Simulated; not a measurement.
# Sn2SeS: levels at named points, part 2 of 4

Aim: the gap, band edges and levels at named points of Sn2SeS.

DFT PBE+D3(BJ), scalar-relativistic, plane waves, PAW.

**3. Coarse relaxation**

Contents of input.yaml:

```yaml
crystal:
  lattice:
    - [11.23690714, 0.0, 0.0]
    - [0.0, 8.2456464, 0.0]
    - [0.0, 0.0, 4.38849438]
  atoms:
    - { symbol: Sn, position: [0.123, 0.125, 0.091] }
    - { symbol: Sn, position: [0.123, 0.625, 0.091] }
    - { symbol: Sn, position: [0.377, 0.375, 0.591] }
    - { symbol: Sn, position: [0.377, 0.875, 0.591] }
    - { symbol: Sn, position: [0.623, 0.125, 0.409] }
    - { symbol: Sn, position: [0.623, 0.625, 0.409] }
    - { symbol: Sn, position: [0.877, 0.375, 0.909] }
    - { symbol: Sn, position: [0.877, 0.875, 0.909] }
    - { symbol: S, position: [0.357, 0.125, 0.016] }
    - { symbol: S, position: [0.357, 0.625, 0.016] }
    - { symbol: S, position: [0.143, 0.375, 0.516] }
    - { symbol: Se, position: [0.143, 0.875, 0.516] }
    - { symbol: Se, position: [0.857, 0.125, 0.484] }
    - { symbol: Se, position: [0.857, 0.625, 0.484] }
    - { symbol: S, position: [0.643, 0.375, 0.984] }
    - { symbol: Se, position: [0.643, 0.875, 0.984] }
basis:
  ecutwfc: 420
kpoints:
  mp_grid: { grid: [2, 4, 4] }
hamiltonian:
  xc: pbe
  dispersion: d3bj
scf:
  occupations: { method: gaussian, width: 0.1 }
output:
  forces: true
  stress: true
  eigenvalues: true
relax:
  adjacent_minimum: "off"
  f_tol: 0.05
  max_steps: 80
  cell: { stress_tol: 0.5 }
```

Command:

```sh
> dft run input.yaml --threads 4 --pin off --max-ram 10240MiB --backend cpu --events-out ev --progress --plain --runs-dir out
```

The program printed:

```text
Warning: RAYON_NUM_THREADS=4 ignored (pool sized by the plan → 4); use --threads N
Engine: dft, aarch64-unknown-linux-gnu
Pseudopotentials: kind: paw
Pseudopotential: Sn, paw, valence charge 14, recommended cutoff 420 eV (normal), Sn.paw
Pseudopotential: S, paw, valence charge 6, recommended cutoff 420 eV (normal), S.paw
Pseudopotential: Se, paw, valence charge 16, recommended cutoff 420 eV (normal), Se.paw
Functional definition: PBE
  parameter kappa = 0.804
  parameter beta = 0.06672455060314922
  exchange = pbe_x(kappa = kappa, mu = beta*pi^2/3)
  correlation = pbe_c(beta = beta)
Crystal: 16 atoms, lattice volume = 406.618 Å³
Basis set: ecut = 420 eV, 7969 PW (Γ), exchange–correlation on 160×120×60 points (8 copies of the dense FFT grid, shifted against one another)
Bands: 120, of which v1, the nominal top of the filled ones, is band 100 counted from 1 (99 counted from 0)
Symmetry: 2 space group operations
Space group: Pm (ITA 6), of the structure as read, at distance tolerance 7.4e-5 Å
k-points: 18 of 32 (time reversal used)
Non-local potential: Sn, projectors of the file, l = 0: 2, l = 1: 2, l = 2: 2, l = 3: 2
Non-local potential: S, projectors of the file, l = 0: 2, l = 1: 2, l = 2: 2
Non-local potential: Se, projectors of the file, l = 0: 2, l = 1: 2, l = 2: 3, l = 3: 1
PAW form: soft (Blöchl's): semilocal exchange-correlation on the pseudo side does not see the compensation charge
PAW one-centre angular grid: Sn, 590 points (default); XC on 64 Gauss nodes
PAW one-centre angular grid: S, 110 points (default); XC on 64 Gauss nodes
PAW one-centre angular grid: Se, 590 points (default); XC on 64 Gauss nodes
Initial density: superposition of atomic densities (neutral atoms: chi_scale 0, normalization atom), corrected by the library's trained network
Initial wavefunctions: pseudopotential atomic-orbital guess
Functional: x = pbe(κ = 0.804, μ = 0.2195149727645171), c = pbe(β = 0.06672455060314922)
SCF iter   1: F=—  HF=-73690.551388 eV  |F-HF|=—  |Δ(HF+E_count)|=         —  Δρ=1.45e-3  dr2=1.50e-2  ethr=1.77e-3  ⟨swp⟩=6.9  Hψ=8449  notcnv=0
preconditioner: auto → Resta (q_TF=auto, 2.424 Å⁻¹)  ε∞=3.0  [insulator: Δε(μ)=0.945 eV  Ē_g=16.459 eV  σ=0.100 eV  W_gap=1.00  n_scr=108 (ndim 8)  ℏωp=23.3 eV  f_vac=0.000  D(μ)=0.00/eV (n_scr^D=0)  ε∞_Penn≈3.0]
SCF iter   2: F=—  HF=-73690.545559 eV  |F-HF|=—  |Δ(HF+E_count)|=   5.83e-3  Δρ=6.88e-4  dr2=1.84e-3  ethr=7.51e-6  ⟨swp⟩=2.0  Hψ=3922  notcnv=0  defer=1
SCF iter   3: F=—  HF=-73690.546061 eV  |F-HF|=—  |Δ(HF+E_count)|=   5.03e-4  Δρ=2.81e-4  dr2=2.54e-4  ethr=9.21e-7  ⟨swp⟩=2.0  Hψ=3697  notcnv=0  defer=1
SCF iter   4: F=—  HF=-73690.546224 eV  |F-HF|=—  |Δ(HF+E_count)|=   1.63e-4  Δρ=9.57e-5  dr2=3.05e-5  ethr=1.27e-7  ⟨swp⟩=2.0  Hψ=3697  notcnv=0  defer=1
SCF iter   5: F=—  HF=-73690.545730 eV  |F-HF|=—  |Δ(HF+E_count)|=   4.94e-4  Δρ=2.04e-5  dr2=1.53e-6  ethr=1.53e-8  ⟨swp⟩=2.6  Hψ=3525  notcnv=0  defer=1
SCF iter   6: F=—  HF=-73690.545731 eV  |F-HF|=—  |Δ(HF+E_count)|=   8.18e-7  Δρ=7.10e-6  dr2=1.67e-7  ethr=7.67e-10  ⟨swp⟩=2.0  Hψ=3697  notcnv=0  defer=1
SCF iter   7: F=-73690.545731 eV  HF=-73690.545731 eV  |F-HF|=4.50e-9  |Δ(HF+E_count)|=   1.70e-7  Δρ=1.43e-6  dr2=7.24e-9  ethr=5.00e-11  ⟨swp⟩=9.4  Hψ=10842  notcnv=0
SCF 1 converged in 7 iterations: F = -73690.545731 eV  dr2 = 7.24e-9
relax step   1: F+E_penalty+E_count = -73690.54573136 eV  Δ(F+E_penalty+E_count) = +0.000e0 eV  max|allowed force component| = 6.349e-1 eV/Å  Δτ_max = 0.0000 Å  P = -0.235 GPa  Ω = 406.618 Å³  (7 SCF iters, dr2 threshold 1.00e-7 eV, accepted)
[... 13 lines left out ...]
relax step   2: F+E_penalty+E_count = -73690.75150061 eV  Δ(F+E_penalty+E_count) = -2.058e-1 eV  max|allowed force component| = 4.477e-1 eV/Å  Δτ_max = 0.1946 Å  P = +0.381 GPa  Ω = 396.688 Å³  energy of the carried Pulay correction = +1.800e-3 eV  (6 SCF iters, dr2 threshold 1.60e-6 eV, accepted)
[... 11 lines left out ...]
relax step   3: F+E_penalty+E_count = -73690.83410553 eV  Δ(F+E_penalty+E_count) = -8.260e-2 eV  max|allowed force component| = 6.147e-2 eV/Å  Δτ_max = 0.1032 Å  P = -0.174 GPa  Ω = 402.640 Å³  energy of the carried Pulay correction = +7.157e-4 eV  (6 SCF iters, dr2 threshold 1.60e-6 eV, accepted)
[... 11 lines left out ...]
relax step   4: F+E_penalty+E_count = -73690.83793537 eV  Δ(F+E_penalty+E_count) = -3.830e-3 eV  max|allowed force component| = 5.632e-2 eV/Å  Δτ_max = 0.0563 Å  P = +0.099 GPa  Ω = 399.498 Å³  energy of the carried Pulay correction = +1.286e-3 eV  (6 SCF iters, dr2 threshold 2.36e-7 eV, accepted)
[... 11 lines left out ...]
relax step   5: F+E_penalty+E_count = -73690.84082509 eV  Δ(F+E_penalty+E_count) = -2.890e-3 eV  max|allowed force component| = 2.276e-2 eV/Å  Δτ_max = 0.0268 Å  P = +0.010 GPa  Ω = 400.680 Å³  energy of the carried Pulay correction = +1.071e-3 eV  (6 SCF iters, dr2 threshold 1.98e-7 eV, accepted)
[... 12 lines left out ...]
relax step   6: F+E_penalty+E_count = -73690.83991177 eV  Δ(F+E_penalty+E_count) = +9.133e-4 eV  max|allowed force component| = 2.275e-2 eV/Å  Δτ_max = 0.0000 Å  P = +0.010 GPa  Ω = 400.680 Å³  stress off target by 2.20e-2 GPa  SCF on the basis re-selected at this cell (its energy is not comparable with the rows above)  (6 SCF iters)
basis re-selected at this cell: Δ(F+E_penalty+E_count) = +9.133e-4 eV, ΔP = -0.000 GPa vs the last step (what re-selecting the basis moved, of the pressure what is left beyond the Pulay correction that the steps carried, after the strain that the cell walked since its last selection, with what the two solves' SCF thresholds leave and, on support functions, any second-order correction that the steps lacked; it is no measure of the basis error at this ecutwfc). This SCF's stress stands 2.20e-2 GPa from its target on what of the cell is left free (relax.cell.stress_tol is 5.00e-1 GPa) and its largest allowed force component is 2.27e-2 eV/Å (relax.f_tol is 5.00e-2 eV/Å): within both
dispersion: the relaxed geometry stands within reach of a switch of an atom's C6, across which e_disp changes (each atom's share, over what another start of this relaxation can change, counted as every distance, since the cell relaxes too: site 0 (Sn), some 0.03 eV, crossed with farther neighbours; site 1 (Sn), some 0.03 eV, crossed with farther neighbours; site 2 (Sn), some 0.03 eV, crossed with farther neighbours; site 3 (Sn), some 0.03 eV, crossed with farther neighbours; and 4 more; some 0.24 eV in sum): a start on the other side of the switch can end at another minimum, lower or higher, and the walk did not compare the two: the deck asks for no search across the switch (relax.adjacent_minimum is not search) (hamiltonian.dispersion, Limitations)
SCF converged after 6 iterations
Free energy (F): -73690.839912 eV
Harris-Foulkes:  -73690.839912 eV  (|F-HF|=5.82e-11)
Internal energy: -73690.839912 eV  (E = F + TS)
E sigma→0 (E₀):  -73690.839912 eV
Entropy (-TS):   -0.000000 eV (-0.000 meV/atom)
Fermi energy:    9.225523 eV
--- Per-component energies (eV) ---
  E_band       = -2252.293859
  E_kinetic    = 2386.298150
  E_local      = -18714.771121  (includes V_loc(G=0)·N_el)
  E_nonlocal   = -2530.310089
  E_hartree    = 10037.109564
  E_xc         = -3872.380534
  E_vxc        = -1516.795242  (∫ρ·V_xc dr)
  E_paw        = -43115.503011  (= ΣΔE_a)
  E_vpaw       = -1950.932505  (= ΣTr[D̂ρ^β])
  E_aug_tail   = -0.002348  (compensation charges beyond the density's cutoff)
  E_ewald      = -17875.563889
  E_disp       = -5.716634  (pairwise vdW)
  E_smearing   = -0.000000  (= −TS)
  E_closure    = 0.000000  (closes the sum)
  Σ components = -73690.839912   (vs F -73690.839912, Δ=0.00e0)
--- Forces (eV/Å), atoms counted from 1 ---
  atom   1  Sn    -0.00513922    -0.00309799    -0.00028490
  atom   2  Sn    -0.00513922     0.00309799    -0.00028490
  atom   3  Sn     0.00329425    -0.00000000     0.00716317
  atom   4  Sn     0.00503997    -0.00000000    -0.00544626
  atom   5  Sn     0.00037189    -0.00360897    -0.00113054
  atom   6  Sn     0.00037189     0.00360897    -0.00113054
  atom   7  Sn     0.00382920     0.00000000     0.00116826
  atom   8  Sn     0.00724232     0.00000000     0.00472750
  atom   9  S     -0.00044967     0.02274806    -0.00197989
  atom  10  S     -0.00044967    -0.02274806    -0.00197989
  atom  11  S      0.00233818     0.00000000     0.00709421
  atom  12  Se     0.00453955     0.00000000    -0.00765191
  atom  13  Se    -0.00757473     0.01180374    -0.00281169
  atom  14  Se    -0.00757473    -0.01180374    -0.00281169
  atom  15  S      0.00421555    -0.00000000    -0.00132235
  atom  16  Se    -0.00491700    -0.00000000     0.00667856
  max |Σ_I F_I| component: 2.90e-6 eV/Å
--- Stress (GPa, compression-positive) ---
        0.018924      -0.000000      -0.007427
       -0.000000       0.007348      -0.000000
       -0.007427      -0.000000       0.003831
  P = ⅓ Tr σ = 0.0100 GPa (0.100 kbar)
--- Band table (eV; the first three rows and the last of 18) ---
  k-point 0: bands = ["-38.4677", "-38.4676", "-38.4655", "-38.4654", "-38.4578", "-38.4571", "-38.4493", "-38.4493", "-38.4487", "-38.4470", "-38.4443", "-38.4425", "-38.4424", "-38.4393", "-38.4393", "-38.4392", "-38.4352", "-38.4276", "-38.4262", "-38.4196", "-12.4718", "-12.4684", "-12.4564", "-12.4529", "-12.4500", "-12.4488", "-12.4473", "-12.4412", "-12.4411", "-12.4360", "-12.4355", "-12.4324", "-12.4322", "-12.4315", "-12.4272", "-12.4263", "-12.4254", "-12.4238", "-12.4190", "-12.4185", "-12.4155", "-12.4125", "-12.4122", "-12.4094", "-12.4082", "-12.4004", "-12.3990", "-12.3985", "-12.3975", "-12.3900", "-12.3858", "-12.3813", "-12.3802", "-12.3742", "-12.3692", "-12.3665", "-12.3650", "-12.3626", "-12.3569", "-12.3511", "-4.9617", "-4.6067", "-3.8694", "-3.8672", "-3.8149", "-3.7077", "-3.6926", "-3.2887", "1.0862", "1.1065", "1.7155", "1.7650", "1.7770", "2.8827", "3.3044", "4.0360", "4.1082", "5.1873", "5.2251", "5.3571", "5.4038", "5.4621", "5.8306", "5.9137", "6.3856", "6.4530", "6.5354", "6.6671", "6.8244", "6.9787", "7.0008", "7.0854", "7.1214", "7.5228", "7.8302", "7.8706", "8.1766", "8.2419", "8.2724", "8.3881", "9.5564", "9.9532", "9.9631", "10.4734", "10.4860", "10.7139", "10.7823", "11.5205", "11.5397", "11.8246", "11.9513", "12.0563", "12.0967", "12.2395", "12.4920", "12.5424", "13.2969", "13.6482", "13.7458", "13.8874"]
[... 3 lines left out ...]
--- Relaxed structure (5 steps of the walk, 5 accepted, 1 SCFs on fresh bases) ---
  F+E_penalty+E_count = -73690.83991177 eV   max|allowed force component| = 2.275e-2 eV/Å   (the final SCF, on the basis selected at the relaxed cell)
  cell:  # Å, volume = 400.6796 Å³
    - [11.379600698774462, -7.0091352889272e-18, -0.013698683743881952]
    - [-5.143305933046584e-18, 8.187264597897176, 1.116007168372263e-18]
    - [-0.005349923771232955, 5.939608550812207e-19, 4.300629535799466]
  atoms:
    - { symbol: Sn, position: [0.12457826201117646, 0.13382557956888985, 0.09051032558502434] }
    - { symbol: Sn, position: [0.12457826201117646, 0.6161744204311099, 0.09051032558502434] }
    - { symbol: Sn, position: [0.3807586719917295, 0.375, 0.6077061975473471] }
    - { symbol: Sn, position: [0.3819608545974959, 0.875, 0.6142308893207593] }
    - { symbol: Sn, position: [0.6141646711159335, 0.13317898477307205, 0.3960941125333001] }
    - { symbol: Sn, position: [0.6141646711159335, 0.6168210152269277, 0.3960941125333001] }
    - { symbol: Sn, position: [0.8781306522196974, 0.375, 0.9219341425696252] }
    - { symbol: Sn, position: [0.8820805544259823, 0.875, 0.916102489838245] }
    - { symbol: S, position: [0.353924837692637, 0.12639931934044923, 0.015875615722537352] }
    - { symbol: S, position: [0.353924837692637, 0.6236006806595505, 0.015875615722537352] }
    - { symbol: S, position: [0.15266954628023463, 0.375, 0.5132815312444741] }
    - { symbol: Se, position: [0.1418769816209964, 0.875, 0.5215234807549314] }
    - { symbol: Se, position: [0.855542087646311, 0.12625023987007394, 0.47514396664390196] }
    - { symbol: Se, position: [0.855542087646311, 0.6237497601299261, 0.47514396664390196] }
    - { symbol: S, position: [0.6465961953222427, 0.375, 0.9796200734270215] }
    - { symbol: Se, position: [0.6395068266095043, 0.875, 0.9703531543280696] }
```

Wall time 3.3 min (4 threads of Arm Neoverse V1, shared host); peak memory 1.6 GiB.

Step by step:

```csv
step,E - E(step 1) (eV/cell),largest force component (eV/Å),pressure (GPa),volume (Å³)
1,0.0000,0.6349,-0.23,406.62
2,-0.2058,0.4477,0.38,396.69
3,-0.2884,0.0615,-0.17,402.64
4,-0.2922,0.0563,0.10,399.50
5,-0.2951,0.0228,0.01,400.68
6,-0.2942,0.0227,0.01,400.68
```

Step 1 is the start. Step 6 repeats the geometry before it on a plane-wave basis chosen anew for that cell, so its energy need not be comparable with the rows above.

|  | before | after | change |
| --- | --- | --- | --- |
| a (Å) | 11.237 | 11.380 | +1.3 % |
| b (Å) | 8.246 | 8.187 | -0.7 % |
| c (Å) | 4.388 | 4.301 | -2.0 % |
| β (°) | 90.00 | 90.14 | +0.2 % |
| volume (Å³/atom) | 25.41 | 25.04 | -1.5 % |
| shortest distance (Å) | 2.650 | 2.626 | -0.9 % |
| space group (0.01 Å) | Pm | Pm | same |

The run keeps the 2 symmetry operations of the start, so it could not have lowered the symmetry.

(Part 2 of 4 ends here.)
